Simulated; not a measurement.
# SrAl2Ge2: a trial structure relaxed

Aim: relax SrAl2Ge2 from this start, ThCr2Si2 type (I4/mmm, No. 139), and see where it ends.

Method: DFT PBE, scalar-relativistic, plane waves, PAW.

## 1. The starting structure

The structure is tetragonal, space group I4/mmm (No. 139). Conventional cell: a = 4.437 Å, b = 4.437 Å, c = 11.642 Å, α = 90.00°, β = 90.00°, γ = 90.00°. Sr (site symmetry 4/mmm) is surrounded by 8 Ge at 3.46 Å and 8 Al at 3.66 Å. Around Al (site symmetry -4m2) lie 4 Ge at 2.65 Å. Around Ge (site symmetry 4mm) lie 4 Al at 2.65 Å and 1 Ge at 2.93 Å.

As a file:

```xyz
5
Lattice="-2.2185 2.2185 5.8208 2.2185 -2.2185 5.8208 2.2185 2.2185 -5.8208" Properties=species:S:1:pos:R:3 pbc="T T T"
Sr    0.0000    0.0000    0.0000
Al    2.2185    0.0000    2.9104
Al    0.0000    2.2185    2.9104
Ge    0.0000    0.0000    7.2877
Ge    0.0000    0.0000    4.3540
```

## 2. Probe: one point at the start

Contents of input.yaml:

```yaml
crystal:
  lattice:
    - [-2.2185089941, 2.2185089941, 5.8208404302]
    - [2.2185089941, -2.2185089941, 5.8208404302]
    - [2.2185089941, 2.2185089941, -5.8208404302]
  atoms:
    - { symbol: Sr, position: [0.0, 0.0, 0.0] }
    - { symbol: Al, position: [0.25, 0.75, 0.5] }
    - { symbol: Al, position: [0.75, 0.25, 0.5] }
    - { symbol: Ge, position: [0.626, 0.626, 0.0] }
    - { symbol: Ge, position: [0.374, 0.374, 0.0] }
basis:
  ecutwfc: 420
kpoints:
  mp_grid: { grid: [6, 6, 6] }
hamiltonian:
  xc: pbe
scf:
  occupations: { method: gaussian, width: 0.1 }
  lower_state_search: "off"
output:
  forces: true
  stress: true
  eigenvalues: true
```

Run with:

```sh
$ dft run input.yaml --threads 1 --pin off --max-ram 2560MiB --backend cpu --events-out ev --progress --plain --runs-dir out
```

What it wrote, cut to the lines that bear on the results:

```text
[...]
SCF converged after 9 iterations
Free energy (F): -13210.784077 eV
[...]
E sigma→0 (E₀):  -13210.780093 eV
Entropy (-TS):   -0.007967 eV (-1.593 meV/atom)
Fermi energy:    8.557452 eV
[...]
--- Forces (eV/Å), atoms counted from 1 ---
  atom   1  Sr     0.00000000    -0.00000000     0.00000000
  atom   2  Al    -0.00000000     0.00000000     0.00000000
  atom   3  Al    -0.00000000     0.00000000    -0.00000000
  atom   4  Ge     0.00000000     0.00000000    -0.07822181
  atom   5  Ge    -0.00000000     0.00000000     0.07822181
[...]
--- Stress (GPa, compression-positive) ---
       -3.115711       0.000000      -0.000000
        0.000000      -3.115711      -0.000000
       -0.000000       0.000000       1.056464
  P = ⅓ Tr σ = -1.7250 GPa (-17.250 kbar)
--- Band table (eV; the first three rows and the last of 30) ---
  k-point 0: bands = ["-27.5383", "-15.8900", "-15.8730", "-15.8730", "-15.8570", "-15.8570", "-15.8386", "-15.8337", "-15.8329", "-15.8244", "-15.8207", "-9.5850", "-9.5258", "-9.5258", "-2.6069", "0.4324", "3.1150", "5.3928", "5.3928", "6.9463", "7.5982", "7.5982", "8.0372", "8.3848", [...]
[...]
```

It took 3.7 s on 1 thread of Intel Xeon 6975P-C (Granite Rapids), shared host; peak memory 0.44 GiB.

From the probe: pressure -1.7 GPa, largest force 0.08 eV/Å, gap on this mesh none (metal). By this gap the next run takes a mesh of 12×12×12.

## 3. Relaxing cell and atoms

Edit input.yaml of step 2 so:

```diff
@@ -14,3 +14,3 @@
 kpoints:
-  mp_grid: { grid: [6, 6, 6] }
+  mp_grid: { grid: [12, 12, 12] }
 hamiltonian:
@@ -19,3 +19,2 @@
   occupations: { method: gaussian, width: 0.1 }
-  lower_state_search: "off"
 output:
@@ -24 +23,10 @@
   eigenvalues: true
+  write_density: true
+  write_potential: true
+  elf: true
+  volumetric_format: npy
+relax:
+  adjacent_minimum: "off"
+  f_tol: 0.01
+  max_steps: 80
+  cell: { stress_tol: 0.05 }
```

Run with:

```sh
$ dft run input.yaml --threads 1 --pin off --max-ram 2560MiB --backend cpu --events-out ev --progress --plain --runs-dir out
```

What it wrote:

```text
Warning: RAYON_NUM_THREADS=1 ignored (pool sized by the plan → 1); use --threads N
Engine: dft, x86_64-unknown-linux-gnu
Pseudopotentials: kind: paw
Pseudopotential: Sr, paw, valence charge 10, recommended cutoff 420 eV (normal), Sr.paw
Pseudopotential: Al, paw, valence charge 3, recommended cutoff 420 eV (normal), Al.paw
Pseudopotential: Ge, paw, valence charge 14, recommended cutoff 420 eV (normal), Ge.paw
Functional definition: PBE
  parameter kappa = 0.804
  parameter beta = 0.06672455060314922
  exchange = pbe_x(kappa = kappa, mu = beta*pi^2/3)
  correlation = pbe_c(beta = beta)
Crystal: 5 atoms, lattice volume = 114.596 Å³
Basis set: ecut = 420 eV, 2259 PW (Γ), exchange–correlation on 90×90×90 points (8 copies of the dense FFT grid, shifted against one another)
Bands: 27, of which v1, the nominal top of the filled ones, is band 22 counted from 1 (21 counted from 0)
Symmetry: 16 space group operations
Space group: I4/mmm (ITA 139), of the structure as read, at distance tolerance 4.9e-5 Å
k-points: 163 of 1728
Non-local potential: Sr, projectors of the file, l = 0: 3, l = 1: 2, l = 2: 2
Non-local potential: Al, projectors of the file, l = 0: 2, l = 1: 2, l = 2: 1
Non-local potential: Ge, projectors of the file, l = 0: 2, l = 1: 2, l = 2: 3, l = 3: 1
PAW form: soft (Blöchl's): semilocal exchange-correlation on the pseudo side does not see the compensation charge
PAW one-centre angular grid: Sr, 110 points (default); XC on 64 Gauss nodes
PAW one-centre angular grid: Al, 110 points (default); XC on 64 Gauss nodes
PAW one-centre angular grid: Ge, 590 points (default); XC on 64 Gauss nodes
Initial density: superposition of atomic densities (neutral atoms: chi_scale 0, normalization atom), corrected by the library's trained network
Initial wavefunctions: pseudopotential atomic-orbital guess
Functional: x = pbe(κ = 0.804, μ = 0.2195149727645171), c = pbe(β = 0.06672455060314922)
SCF iter   1: F=—  HF=-13210.802216 eV  |F-HF|=—  |Δ(HF+E_count)|=         —  Δρ=2.38e-3  dr2=1.72e-2  ethr=1.77e-3  ⟨swp⟩=8.1  Hψ=23297  notcnv=0
preconditioner: auto → Kerker (q_TF=auto, 2.326 Å⁻¹)  [metal: Δε(μ)=0.035 eV  Ē_g=6.545 eV  σ=0.100 eV  W_gap=0.19  n_scr=32 (ndim 8)  ℏωp=13.9 eV  f_vac=0.000  D(μ)=1.19/eV (n_scr^D=2)]
SCF iter   2: F=—  HF=-13210.799720 eV  |F-HF|=—  |Δ(HF+E_count)|=   2.50e-3  Δρ=1.71e-3  dr2=1.16e-2  ethr=3.91e-5  ⟨swp⟩=2.2  Hψ=7090  notcnv=0  defer=3
SCF iter   3: F=—  HF=-13210.797149 eV  |F-HF|=—  |Δ(HF+E_count)|=   2.57e-3  Δρ=8.01e-4  dr2=7.22e-4  ethr=2.63e-5  ⟨swp⟩=2.0  Hψ=6968  notcnv=0  defer=3
SCF iter   4: F=—  HF=-13210.796381 eV  |F-HF|=—  |Δ(HF+E_count)|=   7.69e-4  Δρ=4.27e-4  dr2=2.15e-4  ethr=1.64e-6  ⟨swp⟩=2.0  Hψ=7765  notcnv=0  defer=3
SCF iter   5: F=—  HF=-13210.796348 eV  |F-HF|=—  |Δ(HF+E_count)|=   3.24e-5  Δρ=1.20e-4  dr2=4.74e-5  ethr=4.89e-7  ⟨swp⟩=2.0  Hψ=7756  notcnv=0  defer=3
SCF iter   6: F=—  HF=-13210.796410 eV  |F-HF|=—  |Δ(HF+E_count)|=   6.18e-5  Δρ=4.35e-5  dr2=6.70e-6  ethr=1.08e-7  ⟨swp⟩=2.0  Hψ=4925  notcnv=0  defer=3
SCF iter   7: F=—  HF=-13210.796409 eV  |F-HF|=—  |Δ(HF+E_count)|=   1.59e-6  Δρ=1.87e-5  dr2=1.07e-6  ethr=1.52e-8  ⟨swp⟩=2.0  Hψ=4953  notcnv=0  defer=3
SCF iter   8: F=—  HF=-13210.796408 eV  |F-HF|=—  |Δ(HF+E_count)|=   3.08e-7  Δρ=8.95e-6  dr2=2.18e-7  ethr=2.44e-9  ⟨swp⟩=2.2  Hψ=5160  notcnv=0  defer=3
SCF iter   9: F=-13210.796408 eV  HF=-13210.796408 eV  |F-HF|=2.11e-8  |Δ(HF+E_count)|=   7.36e-8  Δρ=2.67e-6  dr2=2.09e-8  ethr=2.27e-10  ⟨swp⟩=13.3  Hψ=34561  notcnv=0
SCF 1 converged in 9 iterations: F = -13210.796408 eV  dr2 = 2.09e-8
relax step   1: F+E_penalty+E_count = -13210.79640811 eV  Δ(F+E_penalty+E_count) = +0.000e0 eV  max|allowed force component| = 3.021e-2 eV/Å  Δτ_max = 0.0000 Å  P = -1.808 GPa  Ω = 114.596 Å³  (9 SCF iters, dr2 threshold 1.00e-7 eV, accepted)
Crystal: 5 atoms, lattice volume = 109.899 Å³
Basis set: ecut = 420 eV, 2123 PW (Γ), exchange–correlation on 90×90×90 points (8 copies of the dense FFT grid, shifted against one another)
Initial density: handed on by an earlier stage of this run
Initial wavefunctions: those handed on with the density
iter 1 solved again at ethr=3.87e-5 eV; its pass at ethr=3.10e-3 eV (dr2=1.70e-2 eV) is discarded
SCF iter   1: F=—  HF=-13210.880187 eV  |F-HF|=—  |Δ(HF+E_count)|=         —  Δρ=2.52e-3  dr2=1.73e-2  ethr=3.87e-5  ⟨swp⟩=1.3  Hψ=28490  notcnv=0
preconditioner: auto → Kerker (q_TF=auto, 2.342 Å⁻¹)  [metal: Δε(μ)=0.003 eV  Ē_g=6.701 eV  σ=0.100 eV  W_gap=0.02  n_scr=32 (ndim 8)  ℏωp=14.2 eV  f_vac=0.000  D(μ)=1.16/eV (n_scr^D=2)]
SCF iter   2: F=—  HF=-13210.878248 eV  |F-HF|=—  |Δ(HF+E_count)|=   1.94e-3  Δρ=1.65e-3  dr2=8.11e-3  ethr=3.87e-5  ⟨swp⟩=1.0  Hψ=4401  notcnv=0
SCF iter   3: F=—  HF=-13210.876491 eV  |F-HF|=—  |Δ(HF+E_count)|=   1.76e-3  Δρ=3.22e-4  dr2=1.25e-4  ethr=1.84e-5  ⟨swp⟩=2.0  Hψ=5271  notcnv=0
SCF iter   4: F=—  HF=-13210.876484 eV  |F-HF|=—  |Δ(HF+E_count)|=   6.79e-6  Δρ=2.07e-4  dr2=4.35e-5  ethr=2.84e-7  ⟨swp⟩=2.0  Hψ=7841  notcnv=0
SCF iter   5: F=—  HF=-13210.876493 eV  |F-HF|=—  |Δ(HF+E_count)|=   8.30e-6  Δρ=5.18e-5  dr2=4.29e-6  ethr=9.89e-8  ⟨swp⟩=2.7  Hψ=8045  notcnv=0
SCF iter   6: F=-13210.876493 eV  HF=-13210.876493 eV  |F-HF|=1.14e-7  |Δ(HF+E_count)|=   1.64e-7  Δρ=1.66e-5  dr2=4.30e-7  ethr=1.14e-9  ⟨swp⟩=10.2  Hψ=37813  notcnv=0
SCF 2 converged in 6 iterations: F = -13210.876493 eV  dr2 = 4.30e-7
  Residual-converged pass: ⟨swp⟩=1.0  Hψ=5056  notcnv=0  max |occ|·‖R‖ = 7.1e-9 eV (tolerance 1.0e-8 eV)  dr2=4.30e-7  dr2_onsite=7.43e-9  max |Δocc| = 8.5e-12
relax step   2: F+E_penalty+E_count = -13210.87649277 eV  Δ(F+E_penalty+E_count) = -8.008e-2 eV  max|allowed force component| = 8.186e-2 eV/Å  Δτ_max = 0.0241 Å  P = +0.126 GPa  Ω = 109.899 Å³  energy of the carried Pulay correction = +7.767e-4 eV  (6 SCF iters, dr2 threshold 5.00e-7 eV, accepted)
Crystal: 5 atoms, lattice volume = 109.458 Å³
Basis set: ecut = 420 eV, 2105 PW (Γ), exchange–correlation on 90×90×90 points (8 copies of the dense FFT grid, shifted against one another)
iter 1 solved again at ethr=4.20e-5 eV; its pass at ethr=3.10e-3 eV (dr2=1.85e-2 eV) is discarded
SCF iter   1: F=—  HF=-13210.907190 eV  |F-HF|=—  |Δ(HF+E_count)|=         —  Δρ=2.95e-3  dr2=1.91e-2  ethr=4.20e-5  ⟨swp⟩=1.6  Hψ=27514  notcnv=0
preconditioner: auto → Kerker (q_TF=auto, 2.344 Å⁻¹)  [metal: Δε(μ)=0.010 eV  Ē_g=6.726 eV  σ=0.100 eV  W_gap=0.06  n_scr=32 (ndim 8)  ℏωp=14.2 eV  f_vac=0.000  D(μ)=1.14/eV (n_scr^D=2)]
SCF iter   2: F=—  HF=-13210.904570 eV  |F-HF|=—  |Δ(HF+E_count)|=   2.62e-3  Δρ=1.82e-3  dr2=7.57e-3  ethr=4.20e-5  ⟨swp⟩=1.0  Hψ=4403  notcnv=0
SCF iter   3: F=—  HF=-13210.902888 eV  |F-HF|=—  |Δ(HF+E_count)|=   1.68e-3  Δρ=4.06e-4  dr2=2.39e-4  ethr=1.72e-5  ⟨swp⟩=2.2  Hψ=5875  notcnv=0
SCF iter   4: F=—  HF=-13210.902904 eV  |F-HF|=—  |Δ(HF+E_count)|=   1.60e-5  Δρ=2.11e-4  dr2=6.63e-5  ethr=5.44e-7  ⟨swp⟩=2.0  Hψ=7817  notcnv=0
SCF iter   5: F=—  HF=-13210.902892 eV  |F-HF|=—  |Δ(HF+E_count)|=   1.19e-5  Δρ=6.04e-5  dr2=5.96e-6  ethr=1.51e-7  ⟨swp⟩=2.6  Hψ=8624  notcnv=0
SCF iter   6: F=-13210.902893 eV  HF=-13210.902893 eV  |F-HF|=1.96e-8  |Δ(HF+E_count)|=   1.22e-6  Δρ=1.45e-5  dr2=3.60e-7  ethr=1.14e-9  ⟨swp⟩=9.7  Hψ=38250  notcnv=0
SCF 3 converged in 6 iterations: F = -13210.902893 eV  dr2 = 3.60e-7
relax step   3: F+E_penalty+E_count = -13210.90289315 eV  Δ(F+E_penalty+E_count) = -2.640e-2 eV  max|allowed force component| = 3.015e-3 eV/Å  Δτ_max = 0.0174 Å  P = +0.752 GPa  Ω = 109.458 Å³  energy of the carried Pulay correction = +8.513e-4 eV  (6 SCF iters, dr2 threshold 5.00e-7 eV, accepted)
[... 11 lines left out ...]
relax step   4: F+E_penalty+E_count = -13210.91197998 eV  Δ(F+E_penalty+E_count) = -9.087e-3 eV  max|allowed force component| = 1.368e-2 eV/Å  Δτ_max = 0.0121 Å  P = +0.126 GPa  Ω = 111.213 Å³  energy of the carried Pulay correction = +5.561e-4 eV  (6 SCF iters, dr2 threshold 5.00e-7 eV, accepted)
[... 11 lines left out ...]
relax step   5: F+E_penalty+E_count = -13210.91226991 eV  Δ(F+E_penalty+E_count) = -2.899e-4 eV  max|allowed force component| = 9.677e-2 eV/Å  Δτ_max = 0.0231 Å  P = +0.229 GPa  Ω = 111.711 Å³  energy of the carried Pulay correction = +4.732e-4 eV  (6 SCF iters, dr2 threshold 2.63e-7 eV, accepted)
[... 9 lines left out ...]
relax step   6: F+E_penalty+E_count = -13210.91358235 eV  Δ(F+E_penalty+E_count) = -1.312e-3 eV  max|allowed force component| = 1.748e-2 eV/Å  Δτ_max = 0.0111 Å  P = -0.006 GPa  Ω = 112.015 Å³  energy of the carried Pulay correction = +4.228e-4 eV  (5 SCF iters, dr2 threshold 5.00e-7 eV, accepted)
[... 11 lines left out ...]
relax step   7: F+E_penalty+E_count = -13210.91383213 eV  Δ(F+E_penalty+E_count) = -2.498e-4 eV  max|allowed force component| = 3.326e-4 eV/Å  Δτ_max = 0.0004 Å  P = -0.002 GPa  Ω = 111.966 Å³  energy of the carried Pulay correction = +4.309e-4 eV  (6 SCF iters, dr2 threshold 3.51e-8 eV, accepted)
[... 14 lines left out ...]
relax step   8: F+E_penalty+E_count = -13210.91591080 eV  Δ(F+E_penalty+E_count) = -2.079e-3 eV  max|allowed force component| = 2.155e-4 eV/Å  Δτ_max = 0.0000 Å  P = +0.036 GPa  Ω = 111.966 Å³  stress off target by 1.02e-1 GPa  SCF on the basis re-selected at this cell (its energy is not comparable with the rows above)  (8 SCF iters)
[... 12 lines left out ...]
relax step   9: F+E_penalty+E_count = -13210.91603127 eV  Δ(F+E_penalty+E_count) = -1.205e-4 eV  max|allowed force component| = 1.104e-3 eV/Å  Δτ_max = 0.0025 Å  P = +0.008 GPa  Ω = 112.140 Å³  energy of the carried Pulay correction = -3.134e-5 eV  (6 SCF iters, dr2 threshold 2.60e-8 eV, accepted)
iter 1 solved again at ethr=1.61e-6 eV; its pass at ethr=3.10e-3 eV (dr2=7.07e-4 eV) is discarded
SCF iter   1: F=—  HF=-13210.915927 eV  |F-HF|=—  |Δ(HF+E_count)|=         —  Δρ=1.05e-4  dr2=2.68e-7  ethr=1.61e-6  ⟨swp⟩=3.0  Hψ=34733  notcnv=0
eigensolver tolerance schedule: the retry pair's looser diagonalisation over-reported the residual by 2637.29 of it (diagonalisation noise at an unbounded share of the residual, at the tolerance the schedule requests for it); recorded, not acted on — ethr = c·dr2/N_el stays at c = 1.0e-1
preconditioner: auto → Kerker (q_TF=auto, 2.334 Å⁻¹)  [metal: Δε(μ)=0.031 eV  Ē_g=6.621 eV  σ=0.100 eV  W_gap=0.17  n_scr=24 (ndim 8)  ℏωp=14.0 eV  f_vac=0.000  D(μ)=1.06/eV (n_scr^D=2)]
SCF iter   2: F=—  HF=-13210.916036 eV  |F-HF|=—  |Δ(HF+E_count)|=   1.09e-4  Δρ=5.34e-5  dr2=7.19e-8  ethr=6.09e-10  ⟨swp⟩=3.8  Hψ=11844  notcnv=0
SCF iter   3: F=—  HF=-13210.916065 eV  |F-HF|=—  |Δ(HF+E_count)|=   2.92e-5  Δρ=6.10e-6  dr2=4.81e-9  ethr=1.63e-10  ⟨swp⟩=2.0  Hψ=7841  notcnv=0
SCF iter   4: F=—  HF=-13210.916065 eV  |F-HF|=—  |Δ(HF+E_count)|=   3.19e-7  Δρ=7.01e-7  dr2=3.96e-10  ethr=1.09e-11  ⟨swp⟩=2.0  Hψ=7837  notcnv=0
SCF iter   5: F=—  HF=-13210.916065 eV  |F-HF|=—  |Δ(HF+E_count)|=   2.43e-9  Δρ=2.01e-7  dr2=1.30e-10  ethr=1.00e-12  ⟨swp⟩=8.2  Hψ=24687  notcnv=0
SCF iter   6: F=-13210.916065 eV  HF=-13210.916065 eV  |F-HF|=9.09e-12  |Δ(HF+E_count)|=  1.27e-11  Δρ=1.14e-7  dr2=1.64e-11  ethr=1.00e-12  ⟨swp⟩=6.0  Hψ=21340  notcnv=0
SCF 10 converged in 6 iterations: F = -13210.916065 eV  dr2 = 1.64e-11
relax step  10: F+E_penalty+E_count = -13210.91606546 eV  Δ(F+E_penalty+E_count) = -3.419e-5 eV  max|allowed force component| = 1.098e-3 eV/Å  Δτ_max = 0.0000 Å  P = +0.008 GPa  Ω = 112.140 Å³  stress off target by 1.77e-2 GPa  SCF on the basis re-selected at this cell (its energy is not comparable with the rows above)  (6 SCF iters)
basis re-selected at this cell: Δ(F+E_penalty+E_count) = -3.419e-5 eV, ΔP = +0.000 GPa vs the last step (what re-selecting the basis moved, of the pressure what is left beyond the Pulay correction that the steps carried, after the strain that the cell walked since its last selection, with what the two solves' SCF thresholds leave and, on support functions, any second-order correction that the steps lacked; it is no measure of the basis error at this ecutwfc). This SCF's stress stands 1.77e-2 GPa from its target on what of the cell is left free (relax.cell.stress_tol is 5.00e-2 GPa) and its largest allowed force component is 1.10e-3 eV/Å (relax.f_tol is 1.00e-2 eV/Å): within both
SCF converged after 6 iterations
Free energy (F): -13210.916065 eV
Harris-Foulkes:  -13210.916065 eV  (|F-HF|=9.09e-12)
Internal energy: -13210.910781 eV  (E = F + TS)
E sigma→0 (E₀):  -13210.913423 eV
Entropy (-TS):   -0.005284 eV (-1.057 meV/atom)
Fermi energy:    8.700601 eV
--- Per-component energies (eV) ---
  E_band       = -356.100383
  E_kinetic    = 513.163075
  E_local      = -5849.763948  (includes V_loc(G=0)·N_el)
  E_nonlocal   = 1056.626977
  E_hartree    = 2471.828503
  E_xc         = -404.409720
  E_vxc        = -349.844304  (∫ρ·V_xc dr)
  E_paw        = -7666.694651  (= ΣΔE_a)
  E_vpaw       = -669.939630  (= ΣTr[D̂ρ^β])
  E_aug_tail   = 0.000619  (compensation charges beyond the density's cutoff)
  E_ewald      = -3331.661635
  E_smearing   = -0.005284  (= −TS)
  E_closure    = 0.000000  (closes the sum)
  Σ components = -13210.916065   (vs F -13210.916065, Δ=0.00e0)
--- Forces (eV/Å), atoms counted from 1 ---
  atom   1  Sr    -0.00000000     0.00000000    -0.00000000
  atom   2  Al     0.00000000     0.00000000    -0.00000000
  atom   3  Al    -0.00000000     0.00000000     0.00000000
  atom   4  Ge     0.00000000     0.00000000     0.00109789
  atom   5  Ge    -0.00000000     0.00000000    -0.00109789
  max |Σ_I F_I| component: 3.82e-17 eV/Å
--- Stress (GPa, compression-positive) ---
        0.003406       0.000000      -0.000000
        0.000000       0.003406       0.000000
       -0.000000      -0.000000       0.017653
  P = ⅓ Tr σ = 0.0082 GPa (0.082 kbar)
--- Band table (eV; the first three rows and the last of 163) ---
  k-point 0: bands = ["-27.3678", "-15.4968", "-15.4963", "-15.4963", "-15.4919", "-15.4919", "-15.4777", "-15.4652", "-15.4648", "-15.4541", "-15.4523", "-9.4299", "-9.3259", "-9.3259", "-2.5423", "0.1926", "3.1543", "5.9000", "5.9000", "7.9745", "8.3092", "8.3092", "8.3813", "8.9696", "10.4305", "10.7845", "12.0369"]
  k-point 1: bands = ["-27.3669", "-15.4968", "-15.4964", "-15.4963", "-15.4921", "-15.4918", "-15.4775", "-15.4647", "-15.4644", "-15.4543", "-15.4525", "-9.4266", "-9.3375", "-9.3344", "-2.4343", "0.2009", "3.2417", "5.3322", "5.6551", "7.6319", "7.6707", "8.7460", "8.7854", "9.7405", "10.7204", "11.0722", "12.1195"]
  k-point 2: bands = ["-27.3645", "-15.4973", "-15.4965", "-15.4962", "-15.4925", "-15.4914", "-15.4769", "-15.4634", "-15.4633", "-15.4547", "-15.4530", "-9.4175", "-9.3666", "-9.3574", "-2.1206", "0.2241", "3.4286", "4.4512", "5.2478", "6.6497", "6.9413", "9.4145", "10.2288", "10.8152", "10.9206", "11.0103", "11.5185"]
  k-point 162: bands = ["-27.3678", "-15.4989", "-15.4989", "-15.4974", "-15.4892", "-15.4892", "-15.4770", "-15.4661", "-15.4640", "-15.4533", "-15.4531", "-9.4362", "-9.3261", "-9.3261", "-2.1981", "-0.7234", "5.7884", "5.9331", "5.9331", "6.0641", "7.5295", "8.1171", "8.3393", "8.3393", "10.7861", "11.1126", "12.2905"]
--- Relaxed structure (8 steps of the walk, 8 accepted, 2 SCFs on fresh bases) ---
  F+E_penalty+E_count = -13210.91606546 eV   max|allowed force component| = 1.098e-3 eV/Å   (the final SCF, on the basis selected at the relaxed cell)
  cell:  # Å, volume = 112.1398 Å³
    - [-2.0947501366215717, 2.0947501366215717, 6.389037313501939]
    - [2.0947501366215717, -2.0947501366215717, 6.389037313501939]
    - [2.0947501366215717, 2.0947501366215717, -6.389037313501939]
  atoms:
    - { symbol: Sr, position: [-2.9801941777627666e-20, -2.980194177762792e-20, -4.673600350106855e-34] }
    - { symbol: Al, position: [0.25000000000000006, 0.7499999999999999, 0.49999999999999994] }
    - { symbol: Al, position: [0.7499999999999999, 0.25000000000000006, 0.49999999999999994] }
    - { symbol: Ge, position: [0.6277398930862217, 0.6277398930862217, -2.2862457971659693e-33] }
    - { symbol: Ge, position: [0.3722601069137783, 0.3722601069137783, -1.9806887459810227e-33] }
```

It took 2.7 min on 1 thread of Intel Xeon 6975P-C (Granite Rapids), shared host; peak memory 0.78 GiB.

Relaxation path:

```csv
step,E - E(step 1) (eV/cell),largest force component (eV/Å),pressure (GPa),volume (Å³)
1,0.0000,0.0302,-1.81,114.60
2,-0.0801,0.0819,0.13,109.90
3,-0.1065,0.0030,0.75,109.46
4,-0.1156,0.0137,0.13,111.21
5,-0.1159,0.0968,0.23,111.71
6,-0.1172,0.0175,-0.01,112.01
7,-0.1174,0.0003,0.00,111.97
8,-0.1195,0.0002,0.04,111.97
9,-0.1196,0.0011,0.01,112.14
10,-0.1197,0.0011,0.01,112.14
```

Step 1 is the start. Steps 8, 10 each repeat the geometry before them on a plane-wave basis chosen anew, so the energy can jump there without any move.

Lengths and angles in the start's conventional setting:

|  | before | after | change |
| --- | --- | --- | --- |
| a (Å) | 4.437 | 4.190 | -5.6 % |
| b (Å) | 4.437 | 4.190 | -5.6 % |
| c (Å) | 11.642 | 12.778 | +9.8 % |
| volume (Å³/atom) | 22.92 | 22.43 | -2.1 % |
| shortest distance (Å) | 2.647 | 2.613 | -1.3 % |
| space group (0.01 Å) | I4/mmm | I4/mmm | same |

Forces and stress were held to the start's 16 operations: a distortion of lower symmetry was not tested.

The maps below are laid out on this run's own conventional cell (a, b, c = 4.190, 4.190, 12.778 Å).

Density in a lattice plane of the grid's cell (edges 4.19 and 12.78 Å, at 0.000 of the third edge), which holds Sr and Al and Ge.

Ten even steps from '0' (0.04 e/Å³) to '9' (23.72 e/Å³):
```
00000000
00000000
00000000
00000000
00000000
00000000
91000001
70000000
00000000
00000000
00000000
70000000
91000001
00000000
00000000
00000000
00000000
00000000
00000000
01000001
```
Columns run along the first of these edges and rows up along the second, over one cell in 8 and 20 even steps from the bottom left corner. Atoms in the plane (fractional): Sr at (0.00, 0.00), Al at (0.50, 0.25), Al at (0.50, 0.75), Ge at (0.00, 0.63), Ge at (0.00, 0.37).

ELF in the same plane.

Values, 12 rows by 6 columns:
```
0.62 0.22 0.08 0.20 0.08 0.22
0.08 0.15 0.40 0.54 0.40 0.16
0.36 0.50 0.28 0.19 0.28 0.50
0.10 0.40 0.72 0.54 0.72 0.40
0.22 0.47 0.55 0.20 0.55 0.47
0.29 0.25 0.13 0.05 0.13 0.25
0.22 0.47 0.55 0.20 0.55 0.47
0.10 0.40 0.72 0.54 0.72 0.40
0.36 0.50 0.28 0.19 0.28 0.50
0.08 0.16 0.40 0.54 0.40 0.15
0.62 0.22 0.08 0.20 0.08 0.22
0.00 0.85 0.09 0.05 0.09 0.85
```
Columns run along the first of these edges and rows up along the second, over one cell in 6 and 12 even steps from the bottom left corner. Atoms in the plane (fractional): Sr at (0.00, 0.00), Al at (0.50, 0.25), Al at (0.50, 0.75), Ge at (0.00, 0.63), Ge at (0.00, 0.37).

Both are smooth fields of the valence electrons: close to the nuclei they are not physical.

Maxima of ELF outside the ion cores: 0.78 on the Al–Ge line, 1.0 Å from Al; 0.65 beside Ge, off the lines to its neighbours, 1.3 Å from Ge.

(Part 1 of 2 ends here.)
